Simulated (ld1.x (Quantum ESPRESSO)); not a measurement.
**A TM potential for Bi, from input to tests**

Do these settings give a usable potential? It is generated, then checked for transferability, scattering, ghosts and hardness.

Program: ld1.x (Quantum ESPRESSO) 7.5. Reference atom: LDA (PW92), scalar-relativistic, spherical and spin-unpolarised. All values are calculated.

### Step 1. The design

Typed settings, in words:

| Property | Result |
| --- | --- |
| element | bismuth (Bi, Z = 83) |
| type | norm-conserving Troullier–Martins (Kleinman–Bylander form) |
| frozen core | [Xe] 4f14 5d10 |
| valence charge | 5 |
| reference configuration | 6s2 6p3 |
| partial waves | 6p (bound): rc 1.75 bohr; 6s (bound): rc 1.45 bohr |
| local potential | the s channel |
| core correction | Bessel-smoothed model core inside 1.40 bohr |

The outer shells as boxes (Hund's rule for the drawing; the calculation is spin-unpolarised):

```
[Xe] core
4f [↑↓][↑↓][↑↓][↑↓][↑↓][↑↓][↑↓]
5d [↑↓][↑↓][↑↓][↑↓][↑↓]
6s [↑↓]
6p [↑ ][↑ ][↑ ]
```

The nodes and maxima of the atom's own shells, from an earlier all-electron run, set the scale for the radii.

All-electron outer shells of the reference configuration (LDA (PW92), scalar-relativistic, ld1.x):

```csv
shell,level (eV),outermost node (bohr),outermost maximum (bohr)
5p,-95.96,0.48,0.86
5d,-27.19,0.51,1.03
6s,-14.76,0.98,1.86
6p,-4.77,1.14,2.44
```

### Step 2. Generation

The input, Bi.in:

```
 &input
   title='Bi', zed=83., rel=1, dft='PW', iswitch=3,
   config='[Xe] 4f14 5d10 6s2 6p3',
   nld=2, rlderiv=1.90, eminld=-3.0, emaxld=5.0, deld=0.02
 /
 &inputp
   pseudotype=2, tm=.true., lloc=0,
   nlcc=.true., new_core_ps=.true., rcore=1.40,
   file_pseudopw='Bi.UPF', file_wfcaegen='ae.wfc', file_wfcncgen='nc.wfc', file_beta='beta', file_chi='chi'
 /
2
6P  2  1   3.00   0.00  1.75  1.75  0.0
6S  1  0   2.00   0.00  1.45  1.45  0.0
 &test
   configts(1)='6s2 6p3'
 /
```

On the command line:

```bash
$ ld1.x < Bi.in > Bi.out
```

Output in Bi.out (without the banner and most projector matrices):

```text
     Program LD1 v.7.5
     --------------------------- All-electron run ----------------------------

     Bi
     scalar relativistic calculation

     atomic number is 83.00
     dft =PW   lsd =0 sic =0 latt =0  beta=0.20 tr2=1.0E-14
     Exchange-correlation= PW
                           (   1   4   0   0   0   0   0)
     mesh =1283 r(mesh) = 100.09897 a.u. xmin = -7.00 dx = 0.01250
     1 Ry =  13.60569312 eV, c = 137.03599908

     n l     nl                  e(Ry)          e(Ha)          e(eV)
     1 0     1S 1( 2.00)     -6660.3034     -3330.1517    -90618.0436
     2 0     2S 1( 2.00)     -1196.7629      -598.3814    -16282.7882
     2 1     2P 1( 6.00)     -1023.9119      -511.9559    -13931.0308
     3 0     3S 1( 2.00)      -288.8577      -144.4288     -3930.1086
     3 1     3P 1( 6.00)      -239.4942      -119.7471     -3258.4842
     4 0     4S 1( 2.00)       -66.2431       -33.1215      -901.2833
     4 1     4P 1( 6.00)       -50.0690       -25.0345      -681.2237
     3 2     3D 1(10.00)      -189.8965       -94.9483     -2583.6737
     5 0     5S 1( 2.00)       -11.6149        -5.8074      -158.0282
     5 1     5P 1( 6.00)        -7.0529        -3.5265       -95.9602
     4 2     4D 1(10.00)       -31.5967       -15.7984      -429.8955
     4 3     4F 1(14.00)       -11.2413        -5.6207      -152.9463
     5 2     5D 1(10.00)        -1.9983        -0.9992       -27.1885
     6 0     6S 1( 2.00)        -1.0847        -0.5424       -14.7583
     6 1     6P 1( 3.00)        -0.3505        -0.1752        -4.7686

     final scf error:  6.4E-15 reached in  34 iterations

     Etot =  -43038.617662 Ry,  -21519.308831 Ha, -585570.224342 eV

     Ekin =   48824.710456 Ry,   24412.355228 Ha,  664294.027279 eV
     Encl = -107620.549599 Ry,  -53810.274799 Ha,-1464252.171565 eV
     Eh   =   16523.503185 Ry,    8261.751592 Ha,  224813.713649 eV
     Exc  =    -766.281704 Ry,    -383.140852 Ha,  -10425.793704 eV

     normalization and overlap integrals

     s(1S/1S) =  1.000000  <r> =   0.0158  <r2> =    0.0003  r(max) =   0.0096
     s(2S/2S) =  1.000000  <r> =   0.0665  <r2> =    0.0052  r(max) =   0.0561
     s(2P/2P) =  1.000000  <r> =   0.0606  <r2> =    0.0045  r(max) =   0.0471
     s(3S/3S) =  1.000000  <r> =   0.1717  <r2> =    0.0337  r(max) =   0.1582
     s(3P/3P) =  1.000000  <r> =   0.1738  <r2> =    0.0350  r(max) =   0.1582
     s(4S/4S) =  1.000000  <r> =   0.3773  <r2> =    0.1606  r(max) =   0.3565
     s(4P/4P) =  1.000000  <r> =   0.4029  <r2> =    0.1844  r(max) =   0.3748
     s(3D/3D) =  1.000000  <r> =   0.1575  <r2> =    0.0290  r(max) =   0.1295
     s(5S/5S) =  1.000000  <r> =   0.8299  <r2> =    0.7716  r(max) =   0.7739
     s(5P/5P) =  1.000000  <r> =   0.9475  <r2> =    1.0123  r(max) =   0.8553
     s(4D/4D) =  1.000000  <r> =   0.4227  <r2> =    0.2062  r(max) =   0.3795
     s(4F/4F) =  1.000000  <r> =   0.4411  <r2> =    0.2322  r(max) =   0.3434
     s(5D/5D) =  1.000000  <r> =   1.2359  <r2> =    1.7705  r(max) =   1.0316
     s(6S/6S) =  1.000000  <r> =   2.1659  <r2> =    5.3143  r(max) =   1.8564
     s(6P/6P) =  1.000000  <r> =   3.0421  <r2> =   10.7283  r(max) =   2.4441

     ------------------------ End of All-electron run ------------------------

     --------------------- Generating NC pseudopotential ---------------------

      Generating local pot.: lloc=0, matching radius rcloc =   1.4500

      Computing core charge for nlcc:

       r > 1.41 : true rho core
      Core charge pseudized with two Bessel functions
      Integrated core pseudo-charge :  24.65

      Wfc   6P  rcut= 1.744  Using Troullier-Martins method

     ------------------- End of pseudopotential generation -------------------

     [... the all-electron block is printed once more ...]


     Computing logarithmic derivative in   1.89161
     Computing logarithmic derivative in   1.89161
     Computing the partial wave expansion
       no projector for channel:   0
     R is outside the sphere for l=    1 j= 0.00

     ---------------------- Testing the pseudopotential ----------------------

     Bi
     scalar relativistic calculation

     atomic number is 83.00   valence charge is  5.00
     dft =PW   lsd =0 sic =0 latt =0  beta=0.20 tr2=1.0E-14
     mesh =1283 r(mesh) = 100.09897 xmin = -7.00 dx = 0.01250

     n l     nl             e AE (Ry)        e PS (Ry)    De AE-PS (Ry)
     1 0     6S   1( 2.00)       -1.08471       -1.08470       -0.00001
     2 1     6P   1( 3.00)       -0.35049       -0.35048       -0.00001

     eps = 7.8E-15  iter = 14

     Etot =  -43038.617662 Ry,  -21519.308831 Ha, -585570.224342 eV
     Etotps =   -61.199645 Ry,     -30.599822 Ha,    -832.663588 eV

     Ekin =       3.918424 Ry,       1.959212 Ha,      53.312881 eV
     Encl =     -19.560440 Ry,      -9.780220 Ha,    -266.133340 eV
     Ehrt =       8.423919 Ry,       4.211960 Ha,     114.613257 eV
     Ecxc =     -53.869605 Ry,     -26.934803 Ha,    -732.933316 eV
     (Ecc =     -49.981733 Ry,     -24.990867 Ha,    -680.036126 eV)
     Epseu=      -0.111944 Ry,      -0.055972 Ha,      -1.523070 eV

     ---------------------- End of pseudopotential test ----------------------
```

It took 2 s on 1 thread of Neoverse-V1, shared host. (Generation and the later configuration tests together.)

All-electron and pseudo partial waves u(r) = r·R(r), from the program's wave files:

```
r (bohr)    6s AE   6s PS
   0.088  -0.0818  0.0781
   0.175  -0.0655  0.1470
   0.262   0.2364  0.2006
   0.350   0.2056  0.2347
   0.438  -0.0301  0.2485
   0.525  -0.2563  0.2462
   0.612  -0.3819  0.2354
   0.700  -0.3958  0.2236
   0.788  -0.3209  0.2175
   0.875  -0.1929  0.2222
   0.962  -0.0395  0.2419
   1.050   0.1203  0.2813
   1.138   0.2708  0.3432
   1.225   0.4028  0.4252
   1.312   0.5146  0.5179
   1.400   0.6061  0.6062
   1.487   0.6762  0.6762
   1.575   0.7282  0.7282
   1.662   0.7629  0.7629
   1.750   0.7835  0.7835
   1.838   0.7919  0.7919
   1.925   0.7903  0.7903
   2.012   0.7805  0.7805
   2.100   0.7642  0.7642
   2.188   0.7427  0.7427
   2.275   0.7176  0.7176
```

### Step 3. Transferability test

The input, Bi.test.in:

```
 &input
   title='Bi', zed=83., rel=1, dft='PW', iswitch=2,
   config='[Xe] 4f14 5d10 6s2 6p3'
 /
 &test
   file_pseudo='Bi.UPF', nconf=10,
   configts(1)='6s2 6p3',
   configts(2)='6s2 6p2',
   configts(3)='6s2 6p1',
   configts(4)='6s2 6p0',
   configts(5)='6s1 6p3',
   configts(6)='6s1 6p0',
   configts(7)='6s2 6p2.5',
   configts(8)='6s0 6p5',
   configts(9)='6s2 6p3', lsdts(9)=1,
   configts(10)='6s2 6p2', lsdts(10)=1
 /
```

On the command line:

```bash
$ ld1.x < Bi.test.in > Bi.test.out
```

Bi.test.out, the pseudopotential blocks:

```text
     ---------------------- Testing the pseudopotential ----------------------

     Bi
     scalar relativistic calculation

     atomic number is 83.00   valence charge is  5.00
     dft =PW   lsd =0 sic =0 latt =0  beta=0.20 tr2=1.0E-14
     mesh =1283 r(mesh) = 100.09897 xmin = -7.00 dx = 0.01250

     n l     nl             e AE (Ry)        e PS (Ry)    De AE-PS (Ry)
     1 0     6S   1( 2.00)       -1.08471       -1.08470       -0.00001
     2 1     6P   1( 3.00)       -0.35049       -0.35048       -0.00001

     eps = 7.8E-15  iter = 14

     Etot =  -43038.617659 Ry,  -21519.308829 Ha, -585570.224303 eV
     Etotps =   -61.199645 Ry,     -30.599822 Ha,    -832.663588 eV

     Ekin =       3.918424 Ry,       1.959212 Ha,      53.312881 eV
     Encl =     -19.560440 Ry,      -9.780220 Ha,    -266.133340 eV
     Ehrt =       8.423919 Ry,       4.211960 Ha,     114.613257 eV
     Ecxc =     -53.869605 Ry,     -26.934803 Ha,    -732.933316 eV
     (Ecc =     -49.981733 Ry,     -24.990867 Ha,    -680.036126 eV)
     Epseu=      -0.111944 Ry,      -0.055972 Ha,      -1.523070 eV

     ---------------------- End of pseudopotential test ----------------------

     ---------------------- Testing the pseudopotential ----------------------

     Bi
     [...]
     n l     nl             e AE (Ry)        e PS (Ry)    De AE-PS (Ry)
     1 0     6S   1( 2.00)       -1.65013       -1.65319        0.00306
     2 1     6P   1( 2.00)       -0.86086       -0.86240        0.00154

     eps = 8.2E-15  iter =  9

     Etot =  -43038.018809 Ry,  -21519.009405 Ha, -585562.076538 eV
     Etotps =   -60.599950 Ry,     -30.299975 Ha,    -824.504328 eV
     dEtot_ae =       0.598850 Ry
     dEtot_ps =       0.599695 Ry,   Delta E=      -0.000845 Ry

     [...]
     ---------------------- End of pseudopotential test ----------------------

     ---------------------- Testing the pseudopotential ----------------------

     Bi
     [...]
     n l     nl             e AE (Ry)        e PS (Ry)    De AE-PS (Ry)
     1 0     6S   1( 2.00)       -2.28721       -2.29804        0.01083  !
     2 1     6P   1( 1.00)       -1.43640       -1.44297        0.00657  !

     eps = 4.5E-15  iter = 10

     Etot =  -43036.875206 Ry,  -21518.437603 Ha, -585546.517025 eV
     Etotps =   -59.452128 Ry,     -29.726064 Ha,    -808.887414 eV
     dEtot_ae =       1.742453 Ry
     dEtot_ps =       1.747517 Ry,   Delta E=      -0.005064 Ry

     [...]
     ---------------------- End of pseudopotential test ----------------------

     ---------------------- Testing the pseudopotential ----------------------

     Bi
     [...]
     n l     nl             e AE (Ry)        e PS (Ry)    De AE-PS (Ry)
     1 0     6S   1( 2.00)       -2.97491       -3.00069        0.02578  !
     2 1     6P   1( 0.00)       -2.05624       -2.07416        0.01791  !

     eps = 8.0E-15  iter = 11

     Etot =  -43035.132585 Ry,  -21517.566292 Ha, -585522.807458 eV
     Etotps =   -57.697124 Ry,     -28.848562 Ha,    -785.009359 eV
     dEtot_ae =       3.485074 Ry
     dEtot_ps =       3.502521 Ry,   Delta E=      -0.017447 Ry

     [...]
     ---------------------- End of pseudopotential test ----------------------

     ---------------------- Testing the pseudopotential ----------------------

     Bi
     [...]
     n l     nl             e AE (Ry)        e PS (Ry)    De AE-PS (Ry)
     1 0     6S   1( 1.00)       -1.73025       -1.73956        0.00931  !
     2 1     6P   1( 3.00)       -0.91729       -0.92114        0.00385

     eps = 2.7E-15  iter =  9

     Etot =  -43037.217742 Ry,  -21518.608871 Ha, -585551.177471 eV
     Etotps =   -59.795341 Ry,     -29.897671 Ha,    -813.557063 eV
     dEtot_ae =       1.399916 Ry
     dEtot_ps =       1.404304 Ry,   Delta E=      -0.004387 Ry

     [...]
     ---------------------- End of pseudopotential test ----------------------

     ---------------------- Testing the pseudopotential ----------------------

     Bi
     [...]
     n l     nl             e AE (Ry)        e PS (Ry)    De AE-PS (Ry)
     1 0     6S   1( 1.00)       -3.78176       -3.84685        0.06509  !
     2 1     6P   1( 0.00)       -2.77989       -2.82578        0.04589  !

     eps = 9.4E-15  iter =  8

     Etot =  -43031.757977 Ry,  -21515.878988 Ha, -585476.893574 eV
     Etotps =   -54.277856 Ry,     -27.138928 Ha,    -738.487858 eV
     dEtot_ae =       6.859682 Ry
     dEtot_ps =       6.921788 Ry,   Delta E=      -0.062106 Ry

     [...]
     ---------------------- End of pseudopotential test ----------------------

     ---------------------- Testing the pseudopotential ----------------------

     Bi
     [...]
     n l     nl             e AE (Ry)        e PS (Ry)    De AE-PS (Ry)
     1 0     6S   1( 2.00)       -1.35660       -1.35766        0.00106
     2 1     6P   1( 2.50)       -0.59588       -0.59634        0.00046

     eps = 1.5E-15  iter = 12

     Etot =  -43038.382090 Ry,  -21519.191045 Ha, -585567.019223 eV
     Etotps =   -60.963871 Ry,     -30.481935 Ha,    -829.455715 eV
     dEtot_ae =       0.235569 Ry
     dEtot_ps =       0.235774 Ry,   Delta E=      -0.000205 Ry

     [...]
     ---------------------- End of pseudopotential test ----------------------

     ---------------------- Testing the pseudopotential ----------------------

     Bi
     [...]
     n l     nl             e AE (Ry)        e PS (Ry)    De AE-PS (Ry)
     1 0     6S   1( 0.00)       -1.23152       -1.24223        0.01071  !
     2 1     6P   1( 5.00)       -0.44326       -0.44565        0.00239

     eps = 7.7E-15  iter = 10

     Etot =  -43037.094026 Ry,  -21518.547013 Ha, -585549.494217 eV
     Etotps =   -59.668170 Ry,     -29.834085 Ha,    -811.826816 eV
     dEtot_ae =       1.523633 Ry
     dEtot_ps =       1.531475 Ry,   Delta E=      -0.007841 Ry

     [...]
     ---------------------- End of pseudopotential test ----------------------

     ---------------------- Testing the pseudopotential ----------------------

     Bi
     [...]
     n l     nl             e AE (Ry)        e PS (Ry)    De AE-PS (Ry)
     1 0     6S   1( 1.00)       -1.11538       -1.11545        0.00007
     2 1     6P   1( 3.00)       -0.38699       -0.38683       -0.00016
     1 0     6S   2( 1.00)       -1.01872       -1.02024        0.00152
     2 1     6P   2( 0.00)       -0.27831       -0.27945        0.00114

     eps = 4.7E-15  iter = 14

     Etot =  -43038.697543 Ry,  -21519.348771 Ha, -585571.311178 eV
     Etotps =   -61.278626 Ry,     -30.639313 Ha,    -833.738176 eV
     dEtot_ae =      -0.079884 Ry
     dEtot_ps =      -0.078981 Ry,   Delta E=      -0.000903 Ry

     [...]
     ---------------------- End of pseudopotential test ----------------------

     ---------------------- Testing the pseudopotential ----------------------

     Bi
     [...]
     n l     nl             e AE (Ry)        e PS (Ry)    De AE-PS (Ry)
     1 0     6S   1( 1.00)       -1.68035       -1.68332        0.00297
     2 1     6P   1( 2.00)       -0.89574       -0.89700        0.00126
     1 0     6S   2( 1.00)       -1.60410       -1.60856        0.00446
     2 1     6P   2( 0.00)       -0.80759       -0.81038        0.00278

     eps = 5.7E-15  iter =  9

     Etot =  -43038.062164 Ry,  -21519.031082 Ha, -585562.666413 eV
     Etotps =   -60.642599 Ry,     -30.321300 Ha,    -825.084593 eV
     dEtot_ae =       0.555495 Ry
     dEtot_ps =       0.557046 Ry,   Delta E=      -0.001551 Ry

     [...]
     ---------------------- End of pseudopotential test ----------------------
```

The tests as a table, with energies relative to 6s2 6p3. Spin-polarised rows fill open shells by Hund's rule and count from the unpolarised reference.

```tsv
valence configuration	charge	ΔE all-electron (eV)	error AE − PS (meV)
6s2 6p2	+1	8.148	-11
6s2 6p1	+2	23.707	-69
6s2 6p0	+3	47.417	-237
6s1 6p3	+1	19.047	-60
6s1 6p0	+4	93.331	-845
6s2 6p2.5	+0.5	3.205	-2.8
6s0 6p5	0	20.730	-107
6s2 6p3 (spin-polarised)	0	-1.087	-12
6s2 6p2 (spin-polarised)	+1	7.558	-21
```

### Step 4. Scattering by logarithmic derivatives

Taken from the files of the generation run. The phase is arctan(r·u′/u) with u = r·R, unwrapped, with energies in Ry. A pole is an energy at which the radial function vanishes at the test radius. The pseudo phase is shifted by a multiple of π to meet the all-electron one at the reference energy. Levels narrower than the energy grid can be missing from the poles. The last column is the largest difference on the grid between −1 and +1 Ry.

```tsv
channel	radius (bohr)	reference (Ry)	poles AE	poles PS	window around the reference with phases within 0.05 rad (Ry)	largest difference near zero (rad)
s	1.89	-1.08	4.36	1.10	below -0.1	0.172
p	1.89	-0.35	none	none	below 1.0	0.037
```

Phases (rad) along the scan:

```
E (Ry)    s AE    s PS    p AE    p PS
 -3.00   1.042   1.022   1.263   1.248
 -2.52   0.928   0.908   1.230   1.219
 -2.04   0.745   0.729   1.190   1.182
 -1.56   0.436   0.427   1.139   1.133
 -1.08  -0.049  -0.049   1.069   1.066
 -0.60  -0.567  -0.582   0.969   0.969
 -0.12  -0.922  -0.971   0.818   0.818
  0.36  -1.132  -1.226   0.576   0.567
  0.84  -1.261  -1.433   0.191   0.154
  1.32  -1.347  -1.770  -0.299  -0.372
  1.80  -1.407  -3.549  -0.714  -0.794
  2.28  -1.453  -4.277  -0.982  -1.052
  2.76  -1.488  -4.436  -1.148  -1.208
  3.24  -1.518  -4.513  -1.256  -1.308
  3.72  -1.542  -4.562  -1.331  -1.377
  4.20  -1.564  -4.598  -1.386  -1.428
  4.68  -1.583  -4.626  -1.428  -1.466
```

### Step 5. Plane-wave convergence, by spherical Bessel functions

This step uses the generator's waves and projectors in a separate script. Basis: spherical Bessel functions vanishing at 20 bohr, q² up to the cutoff; potential fixed at the reference.

All-electron valence levels (Ry): 6p -0.3505, 6s -1.0847. The lowest levels of each channel (Ry) by cutoff; the last column sums, over occupied levels, occupation times the distance from the level at 400 Ry. A positive value at high cutoff is not a bound level.

```
cutoff (Ry)      p #1     p #2     s #1    d #1    f #1  Σ f·Δε (mRy)
          8   -0.9277   0.0056  -0.9279  0.0326  0.1093        1381.9
         15  -22.6139  -0.1765  -0.9450  0.0300  0.1093         801.4
         30  -62.5858  -0.3322  -1.0566  0.0264  0.1093         111.1
         45  -64.3074  -0.3490  -1.0788  0.0259  0.1093          16.2
         60  -65.8039  -0.3493  -1.0808  0.0254  0.1093          11.4
         70  -65.9886  -0.3494  -1.0814  0.0254  0.1093           9.9
         90  -67.6607  -0.3501  -1.0822  0.0253  0.1093           6.0
        140  -68.9585  -0.3504  -1.0839  0.0252  0.1093           1.8
        160  -69.0557  -0.3505  -1.0844  0.0252  0.1093           0.8
        200  -69.3198  -0.3505  -1.0845  0.0252  0.1093           0.4
        400  -69.3989  -0.3505  -1.0847  0.0252  0.1093           0.0
```

The sum stays within 10 mRy from 70 Ry and within 1 mRy from 160 Ry. The sum leaves out empty levels, which can need more. Ghost test: ghost state, bound below the all-electron valence or empty levels of the same l: p at -944.2 eV.

### Step 6. What came out

| quantity | value |
| --- | --- |
| cutoffs for 10 and 1 mRy, occupied levels | 70 Ry and 160 Ry |
| bound ghosts | p at -944.22 eV |
| largest test error (AE − PS), unpolarised tests | -845 meV, for 6s1 6p0 |
| largest phase difference near zero energy, channels read | 0.172 rad |

A bound ghost (p) makes it unfit for use: electrons can fall into a state that the atom doesn't have. The worst unpolarised test, 6s1 6p0, is off by 845 meV on 93.3 eV; by total energies transferability rates as poor. That test lies far up in energy; among those under 40 eV, nearer to bonding, the largest error is 107 meV. It counts as of middling hardness, with 70 Ry needed at the looser tolerance. The slowest occupied level is 6s: taken alone it needs 120 Ry to come within 1 mRy, against 80 Ry for 6p. Near zero energy the largest phase difference among the channels read is 0.17 rad, in the s channel. In the s channel the atom's pole at 4.36 Ry sits lower, at 1.10 Ry, in the pseudo curve.
